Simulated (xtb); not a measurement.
# CH4FSeSn (SMILES [CH3][Sn]([F])[SeH]): a chain of runs, part 2 of 2

xtb 6.7.1.

## Step 3: The harmonic vibrations at GFN0-xTB (run 2)

Contents of start.xyz:

```xyz
8

C     -0.225876     1.331614    -0.376556
Sn    -0.687541    -0.361884     1.009107
F      1.276292    -0.445736     1.510000
Se    -0.326289    -2.313117    -0.667552
H     -0.984659     1.391344    -1.155288
H     -0.201892     2.283252     0.150682
H      0.746961     1.160852    -0.834351
H      0.402994    -3.046325     0.363958
```

Command:

```bash
xtb start.xyz --hess -u 1 --gfn 0 > out.txt 2> xtb.err
```

The log of the run, cut to the lines that bear on the results:

```text
* xtb version 6.7.1
[...]
          :  # basis functions                  36          :
[...]
          :  # electrons                        25          :
[...]
 Zeroth order Hamiltonian       ...        0 min,  0.000 sec ( 12.882%)
[...]
         ::                     SUMMARY                     ::
         :::::::::::::::::::::::::::::::::::::::::::::::::::::
         :: total energy             -13.817226766559 Eh    ::
         :: gradient norm              0.000045780454 Eh/a0 ::
         :: HOMO-LUMO gap              4.819798849334 eV    ::
         ::.................................................::
         :: H0 energy                -13.815016908533 Eh    ::
         :: repulsion energy           0.073878054853 Eh    ::
         :: electrostat energy        -0.074217827957 Eh    ::
         :: -> Gsolv                   0.000000000000 Eh    ::
         ::    -> Gsasa                0.000000000000 Eh    ::
         ::    -> Gshift               0.000000000000 Eh    ::
         :: dispersion energy         -0.001870084923 Eh    ::
         :: short-range corr.         -0.000000000000 Eh    ::
         :: add. restraining           0.000000000000 Eh    ::
         :: total charge              -0.000000000000 e     ::
         :::::::::::::::::::::::::::::::::::::::::::::::::::::
[...]
        13        1.0001           -0.3970762             -10.8050 (HOMO)
        14                         -0.2199518              -5.9852 (LUMO)
[...]
     #   Z          covCN         q      C6AA      α(0)
     1   6 C        3.635    -0.584    39.309     9.118
     2  50 Sn       2.430     0.540   389.302    39.619
     3   9 F        0.701    -0.264    11.977     3.988
     4  34 Se       1.791    -0.369   240.029    27.070
     5   1 H        0.925     0.170     1.261     1.756
     6   1 H        0.925     0.167     1.285     1.773
     7   1 H        0.925     0.199     1.106     1.645
     8   1 H        0.923     0.141     1.451     1.884
[...]
          | TOTAL ENERGY              -13.817226766559 Eh   |
          | TOTAL ENTHALPY            -13.765959586412 Eh   |
          | TOTAL FREE ENERGY         -13.810164425643 Eh   |
          | GRADIENT NORM               0.000045780454 Eh/α |
[...]
```

Standard error:

```text
normal termination of xtb
```

It also wrote vibspectrum:

```text
$vibrational spectrum
#  mode     symmetry     wave number   IR intensity    selection rules
#                         cm**(-1)      (km*mol⁻¹)        IR
     1                      -0.00         0.00000          -
     2                      -0.00         0.00000          -
     3                      -0.00         0.00000          -
     4                      -0.00         0.00000          -
     5                      -0.00         0.00000          -
     6                       0.00         0.00000          -
     7        a             73.38         0.22952         YES
     8        a             96.15         0.04457         YES
     9        a            100.01         2.01966         YES
    10        a            135.87         1.40487         YES
    11        a            169.39        15.14042         YES
    12        a            204.81         1.79432         YES
    13        a            298.06         2.88796         YES
    14        a            436.27         0.81219         YES
    15        a            460.98        13.62775         YES
    16        a            593.30        10.58483         YES
    17        a            614.74         8.82596         YES
    18        a           1154.11        20.89137         YES
    19        a           1403.49        12.24145         YES
    20        a           1422.66        10.52483         YES
    21        a           2086.94         1.35980         YES
    22        a           3040.04         0.95639         YES
    23        a           3091.02         0.20390         YES
    24        a           3094.89         0.21598         YES
$end
```

Wall time 0.1 s (1 thread of Intel Xeon 6975P-C (Granite Rapids), shared host).

## Step 4: The harmonic vibrations at GFN0-xTB (run 3)

Contents of .CHRG:

```
0
```

Contents of .UHF:

```
1
```

Contents of input.inp:

```
$thermo
   temp=50.0,100.0,200.0,300.0,400.0,500.0
   sthr=1
$end
```

Contents of input.xyz:

```xyz
8

C     -0.22587600     1.33161400    -0.37655600
Sn    -0.68754100    -0.36188400     1.00910700
F      1.27629200    -0.44573600     1.51000000
Se    -0.32628900    -2.31311700    -0.66755200
H     -0.98465900     1.39134400    -1.15528800
H     -0.20189200     2.28325200     0.15068200
H      0.74696100     1.16085200    -0.83435100
H      0.40299400    -3.04632500     0.36395800
```

Command:

```bash
xtb input.xyz -I input.inp --gfn 0 --hess > input.out
```

The log of the run, cut to the lines that bear on the results:

```text
* xtb version 6.7.1
[...]
          :  # basis functions                  36          :
[...]
          :  # electrons                        25          :
[...]
 Zeroth order Hamiltonian       ...        0 min,  0.000 sec ( 13.764%)
[...]
         ::                     SUMMARY                     ::
         :::::::::::::::::::::::::::::::::::::::::::::::::::::
         :: total energy             -13.817226766559 Eh    ::
         :: gradient norm              0.000045780454 Eh/a0 ::
         :: HOMO-LUMO gap              4.819798849334 eV    ::
         ::.................................................::
         :: H0 energy                -13.815016908533 Eh    ::
         :: repulsion energy           0.073878054853 Eh    ::
         :: electrostat energy        -0.074217827957 Eh    ::
         :: -> Gsolv                   0.000000000000 Eh    ::
         ::    -> Gsasa                0.000000000000 Eh    ::
         ::    -> Gshift               0.000000000000 Eh    ::
         :: dispersion energy         -0.001870084923 Eh    ::
         :: short-range corr.         -0.000000000000 Eh    ::
         :: add. restraining           0.000000000000 Eh    ::
         :: total charge              -0.000000000000 e     ::
         :::::::::::::::::::::::::::::::::::::::::::::::::::::
[...]
        13        1.0001           -0.3970762             -10.8050 (HOMO)
        14                         -0.2199518              -5.9852 (LUMO)
[...]
     #   Z          covCN         q      C6AA      α(0)
     1   6 C        3.635    -0.584    39.309     9.118
     2  50 Sn       2.430     0.540   389.302    39.619
     3   9 F        0.701    -0.264    11.977     3.988
     4  34 Se       1.791    -0.369   240.029    27.070
     5   1 H        0.925     0.170     1.261     1.756
     6   1 H        0.925     0.167     1.285     1.773
     7   1 H        0.925     0.199     1.106     1.645
     8   1 H        0.923     0.141     1.451     1.884
[...]
          | TOTAL ENERGY              -13.817226766559 Eh   |
          | TOTAL ENTHALPY            -13.756775575659 Eh   |
          | TOTAL FREE ENERGY         -13.842790552816 Eh   |
          | GRADIENT NORM               0.000045780454 Eh/α |
[...]
```

Standard error:

```text
normal termination of xtb
```

It also wrote vibspectrum:

```text
$vibrational spectrum
#  mode     symmetry     wave number   IR intensity    selection rules
#                         cm**(-1)      (km*mol⁻¹)        IR
     1                      -0.00         0.00000          -
     2                      -0.00         0.00000          -
     3                      -0.00         0.00000          -
     4                      -0.00         0.00000          -
     5                      -0.00         0.00000          -
     6                       0.00         0.00000          -
     7        a             73.38         0.22952         YES
     8        a             96.15         0.04457         YES
     9        a            100.01         2.01966         YES
    10        a            135.87         1.40487         YES
    11        a            169.39        15.14042         YES
    12        a            204.81         1.79432         YES
    13        a            298.06         2.88796         YES
    14        a            436.27         0.81219         YES
    15        a            460.98        13.62775         YES
    16        a            593.30        10.58483         YES
    17        a            614.74         8.82596         YES
    18        a           1154.11        20.89137         YES
    19        a           1403.49        12.24145         YES
    20        a           1422.66        10.52483         YES
    21        a           2086.94         1.35980         YES
    22        a           3040.04         0.95639         YES
    23        a           3091.02         0.20390         YES
    24        a           3094.89         0.21598         YES
$end
```

Run time: 0.12 s. Hardware: 1 thread of Intel Xeon 6975P-C (Granite Rapids), shared host.

## Step 5: Summary of results

What follows sums up all 2 parts.

| quantity | value |
| --- | --- |
| run 1, GFN0-xTB: total energy at the end | -13.81723 Eh |
| run 1, GFN0-xTB: dipole moment | 4.60 D |
| run 1, GFN0-xTB: HOMO energy (partly filled) | -10.80 eV |
| run 1, GFN0-xTB: LUMO energy | -5.99 eV |
| run 1, GFN0-xTB: dispersion energy | -4.91 kJ/mol |
| run 1, GFN0-xTB: mean polarisability (D4 model) | 86.9 bohr³ |
| run 2, GFN0-xTB: lowest harmonic wavenumber | 73 cm⁻¹ |
| run 2, GFN0-xTB: highest harmonic wavenumber | 3095 cm⁻¹ |
| run 2, GFN0-xTB: zero-point energy | 110.5 kJ/mol |

In words: The optimisation (run 1, GFN0-xTB) took 31 steps and changed the energy by -0.158 eV. All 18 modes (run 2, GFN0-xTB) are real, so the shape is a minimum at this level. All 18 modes (run 3, GFN0-xTB) are real, so the shape is a minimum at this level.
